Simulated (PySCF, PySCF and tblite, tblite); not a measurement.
# C6H8F2O: a path driven as ring inversion, and NMR exchange, part 2 of 2

PySCF and tblite. Atoms count from 0.

## 12. Single-point energy, minimum 1: PBE/pcSseg-1

Job settings and geometry (Å):

```
{"job": {"kind": "sp", "xc": "PBE", "basis": "pcSseg-1", "pop": false}, "charge": 0, "multiplicity": 1}
F     -2.542080    -0.876627    -0.257723
C     -1.299647    -0.312618    -0.418926
F     -1.210702    -0.054358    -1.751739
C     -0.248238    -1.324645     0.008252
C      1.161225    -0.909922    -0.403925
C      1.664314     0.376654     0.182635
C      1.030645     1.526270     0.374805
O     -0.266633     1.892496     0.160821
C     -1.314130     0.995028     0.384405
H     -0.318989    -1.447562     1.090603
H     -0.496442    -2.277717    -0.464305
H      1.844689    -1.713439    -0.125119
H      1.190220    -0.821291    -1.495468
H      2.720672     0.382658     0.407126
H      1.586531     2.390984     0.717440
H     -2.221196     1.543637     0.111423
H     -1.372397     0.714746     1.447257
```

What it wrote:

```text
coarse grid: 14736 points
cycle   1  E = -507.4625284648  dE =  1.165e+00  |g| = 9.082e-01  |ddm| = 3.719e+00
cycle   2  E = -507.1427594521  dE =  3.198e-01  |g| = 1.646e+00  |ddm| = 2.057e+00
cycle   3  E = -507.6067078877  dE = -4.639e-01  |g| = 1.998e-01  |ddm| = 1.433e+00
cycle   4  E = -507.6132391326  dE = -6.531e-03  |g| = 9.788e-02  |ddm| = 2.210e-01
cycle   5  E = -507.6149543055  dE = -1.715e-03  |g| = 4.137e-02  |ddm| = 1.123e-01
cycle   6  E = -507.6153620333  dE = -4.077e-04  |g| = 1.222e-02  |ddm| = 4.759e-02
cycle   7  E = -507.6153970428  dE = -3.501e-05  |g| = 2.298e-03  |ddm| = 1.180e-02
cycle   8  E = -507.6153979656  dE = -9.228e-07  |g| = 7.718e-04  |ddm| = 2.381e-03
final grid: 144640 points
cycle   9  E = -507.7222552134  dE = -4.345e-05  |g| = 2.174e-02  |ddm| = 4.312e-02
cycle  10  E = -507.7219469906  dE =  3.082e-04  |g| = 4.562e-02  |ddm| = 4.736e-02
cycle  11  E = -507.7223389639  dE = -3.920e-04  |g| = 6.595e-03  |ddm| = 3.667e-02
cycle  12  E = -507.7223497871  dE = -1.082e-05  |g| = 1.444e-03  |ddm| = 7.289e-03
cycle  13  E = -507.7223501836  dE = -3.966e-07  |g| = 4.458e-04  |ddm| = 1.432e-03
cycle  14  E = -507.7223502276  dE = -4.400e-08  |g| = 6.444e-05  |ddm| = 3.978e-04
cycle  15  E = -507.7223502284  dE = -7.392e-10  |g| = 2.843e-05  |ddm| = 8.018e-05
converged SCF energy = -507.7223502284
```

Wall time 25 s (1 thread of Arm Neoverse V2, shared host); peak memory 0.51 GiB.

In short: HOMO -5.65 eV, LUMO -0.48 eV; dipole 2.12 D.

Single-point energy, saddle of leg 2: PBE/pcSseg-1:

Job settings and geometry (Å):

```
{"job": {"kind": "sp", "xc": "PBE", "basis": "pcSseg-1", "pop": false}, "charge": 0, "multiplicity": 1}
F     -2.475680    -0.871849    -0.442091
C     -1.234334    -0.284984    -0.406060
F     -0.993362     0.049547    -1.706210
C     -0.213521    -1.294431     0.095333
C      1.180641    -0.964361    -0.423805
C      1.671826     0.392885    -0.026742
C      1.029119     1.434480     0.484605
O     -0.251406     1.670823     0.876562
C     -1.393237     0.973700     0.445838
H     -0.230616    -1.291399     1.186327
H     -0.516559    -2.283127    -0.255780
H      1.882960    -1.711652    -0.045331
H      1.187238    -1.040806    -1.516027
H      2.726023     0.543529    -0.208626
H      1.597446     2.326010     0.723706
H     -2.016417     1.677128    -0.125376
H     -1.950121     0.674508     1.343675
```

What it wrote:

```text
coarse grid: 14736 points
cycle   1  E = -507.4543270063  dE =  1.177e+00  |g| = 9.132e-01  |ddm| = 3.728e+00
cycle   2  E = -507.1469431181  dE =  3.074e-01  |g| = 1.631e+00  |ddm| = 1.979e+00
cycle   3  E = -507.6004372678  dE = -4.535e-01  |g| = 1.903e-01  |ddm| = 1.346e+00
cycle   4  E = -507.6063585901  dE = -5.921e-03  |g| = 9.565e-02  |ddm| = 2.110e-01
cycle   5  E = -507.6080294891  dE = -1.671e-03  |g| = 4.072e-02  |ddm| = 1.088e-01
cycle   6  E = -507.6084162606  dE = -3.868e-04  |g| = 1.194e-02  |ddm| = 4.703e-02
cycle   7  E = -507.6084494998  dE = -3.324e-05  |g| = 1.988e-03  |ddm| = 1.195e-02
cycle   8  E = -507.6084501637  dE = -6.639e-07  |g| = 6.544e-04  |ddm| = 2.143e-03
final grid: 144640 points
cycle   9  E = -507.7160951600  dE = -5.396e-05  |g| = 2.123e-02  |ddm| = 4.597e-02
cycle  10  E = -507.7157914180  dE =  3.037e-04  |g| = 4.509e-02  |ddm| = 4.642e-02
cycle  11  E = -507.7161738429  dE = -3.824e-04  |g| = 6.830e-03  |ddm| = 3.661e-02
cycle  12  E = -507.7161854182  dE = -1.158e-05  |g| = 1.507e-03  |ddm| = 7.520e-03
cycle  13  E = -507.7161858477  dE = -4.295e-07  |g| = 4.607e-04  |ddm| = 1.450e-03
cycle  14  E = -507.7161858937  dE = -4.609e-08  |g| = 6.255e-05  |ddm| = 3.984e-04
cycle  15  E = -507.7161858944  dE = -7.007e-10  |g| = 2.558e-05  |ddm| = 7.172e-05
converged SCF energy = -507.7161858944
```

It took 25 s on 1 thread of Arm Neoverse V2, shared host; peak memory 0.51 GiB.

Key values: HOMO -5.38 eV, LUMO -0.12 eV; dipole 1.40 D.

## 13. Kinetics and line shapes

Job settings and geometry (Å):

```
{"job": {"smiles": "FC1(F)CCC=COC1", "charge": 0, "mult": 1, "motion": "ring", "what": "7-membered ring", "atoms": [1, 3, 4, 5, 6, 7, 8], "ring": [1, 3, 4, 5, 6, 7, 8], "study": "path", "level": {"kind": "nmr", "xc": "PBE", "basis": "pcSseg-1"}, "fields": [60, 100, 200], "first": 0, "seed": 293, "kind": "path"}, "charge": 0, "multiplicity": 1}
F     -1.994364    -1.170234     0.802783
C     -1.412370    -0.388012    -0.161872
F     -2.368486    -0.284176    -1.131082
C     -0.189033    -1.091599    -0.726289
C      1.008160    -1.008390     0.221122
C      1.675346     0.338466     0.168599
C      1.096302     1.506262    -0.075890
O     -0.231159     1.794254    -0.223078
C     -1.145345     0.986479     0.467264
H     -0.466241    -2.131982    -0.909580
H      0.054260    -0.624548    -1.682423
H      0.693586    -1.260787     1.238771
H      1.741101    -1.758927    -0.080309
H      2.746933     0.337690     0.292504
H      1.682886     2.407822    -0.193276
H     -2.087374     1.542762     0.483651
H     -0.811198     0.816950     1.499195
```

What it wrote:

```text
stationary points (kcal/mol above the start)
  n  kind          group   xTB      DFT    lowest mode
  0  minimum      C1       0.00     0.00      64.1
  1  saddle       C1       5.01     5.26    -133.0
  2  intermediate C1       2.58     0.88      47.0
  3  saddle       C1       4.07     4.74    -119.1
  4  minimum      C1      -0.00     0.00      64.3

GFN2-xTB energies: T/K, barrier G, reaction G (kcal/mol), k forward, k back (1/s)
 150.00     5.08     0.00   2.44e+05   2.45e+05
 200.00     5.13     0.00   1.98e+07   1.98e+07
 250.00     5.19     0.00   2.75e+08   2.75e+08
 298.15     5.27     0.00   1.49e+09   1.49e+09
 350.00     5.37    -0.00   5.44e+09   5.44e+09
 400.00     5.48    -0.00   1.37e+10   1.37e+10
 500.00     5.73    -0.00   4.94e+10   4.94e+10

PBE/pcSseg-1 + D3(BJ) energies: T/K, barrier G, reaction G (kcal/mol), k forward, k back (1/s)
 150.00     5.32     0.00   1.04e+05   1.04e+05
 200.00     5.37     0.00   9.92e+06   9.94e+06
 250.00     5.44     0.00   1.52e+08   1.52e+08
 298.15     5.51     0.00   8.83e+08   8.83e+08
 350.00     5.61     0.00    3.4e+09    3.4e+09
 400.00     5.72    -0.00   8.92e+09   8.92e+09
 500.00     5.97    -0.00   3.43e+10   3.42e+10
```

Barriers by level (kcal/mol; entropies in cal/(mol K)). Zero-point and thermal terms come from xTB in every row. ΔG‡ leaves symmetry out; the rate counts equivalent paths (a factor of 2) and all 2 saddles; effective ΔG‡, where given, is the barrier that would give that rate by Eyring's equation alone:

| level | ΔE‡ | with zero-point | ΔH‡ | ΔS‡ | ΔG‡ (298 K) | ΔE of reaction | k at 298 K (1/s) | effective ΔG‡ |
| --- | --- | --- | --- | --- | --- | --- | --- | --- |
| GFN2-xTB | 5.02 | 5.01 | 4.65 | -2.1 | 5.27 | 0.00 | 1.5e+09 | 4.94 |
| PBE/pcSseg-1 + D3(BJ) | 5.26 | 5.25 | 4.89 | -2.1 | 5.51 | 0.00 | 8.8e+08 | 5.25 |

Sites that the driver pairs across this motion, and where their lines would merge (no couplings; faster rotations or exchange between molecules can average them sooner):

| nucleus | sites: shielding (ppm) | proton frequency (MHz) | spread (Hz) | coalescence (K) | lines at 298 K |
| --- | --- | --- | --- | --- | --- |
| ¹⁹F | F0: 276.2; F2: 263.7 | 60 | 704 | 122 | 1 |
| ¹⁹F | F0: 276.2; F2: 263.7 | 100 | 1173 | 125 | 1 |
| ¹⁹F | F0: 276.2; F2: 263.7 | 200 | 2347 | 129 | 1 |
| ¹H | H11: 28.87; H12: 29.63 | 60 | 45 | 109 | 1 |
| ¹H | H11: 28.87; H12: 29.63 | 100 | 76 | 111 | 1 |
| ¹H | H11: 28.87; H12: 29.63 | 200 | 152 | 114 | 1 |
| ¹H | H9: 29.29; H10: 28.91 | 60 | 23 | 106 | 1 |
| ¹H | H9: 29.29; H10: 28.91 | 100 | 38 | 108 | 1 |
| ¹H | H9: 29.29; H10: 28.91 | 200 | 75 | 111 | 1 |
| ¹H | H15: 27.08; H16: 26.98 | 60 | 6 | 100 | 1 |
| ¹H | H15: 27.08; H16: 26.98 | 100 | 10 | 102 | 1 |
| ¹H | H15: 27.08; H16: 26.98 | 200 | 20 | 105 | 1 |

## 14. Outcome

What follows sums up all 2 parts.

```
                               quantity                              value
        barrier (PBE/pcSseg-1 + D3(BJ))   ΔE‡ 5.3, ΔG‡(298 K) 5.5 kcal/mol
                     barrier (GFN2-xTB)                   ΔE‡ 5.0 kcal/mol
                          rate at 298 K                        8.8e+08 s⁻¹
                        end of the path  the start, renumbered or mirrored
                  coalescence of ¹⁹F F0                   129 K at 200 MHz
stages that failed or stayed incomplete                                  1
```

What this shows: The barrier is 5.3 kcal/mol at the DFT level (xTB: 5.0); with thermal terms and the count of paths the DFT value gives a rate of 8.8e+08 s⁻¹ at 298 K. An error of 1.4 kcal/mol changes that rate tenfold. The ¹⁹F lines of F0 and its partners, 2347 Hz apart at 200 MHz, merge at 129 K, so by this path alone the exchange at 298 K is fast for them; other paths were not followed.
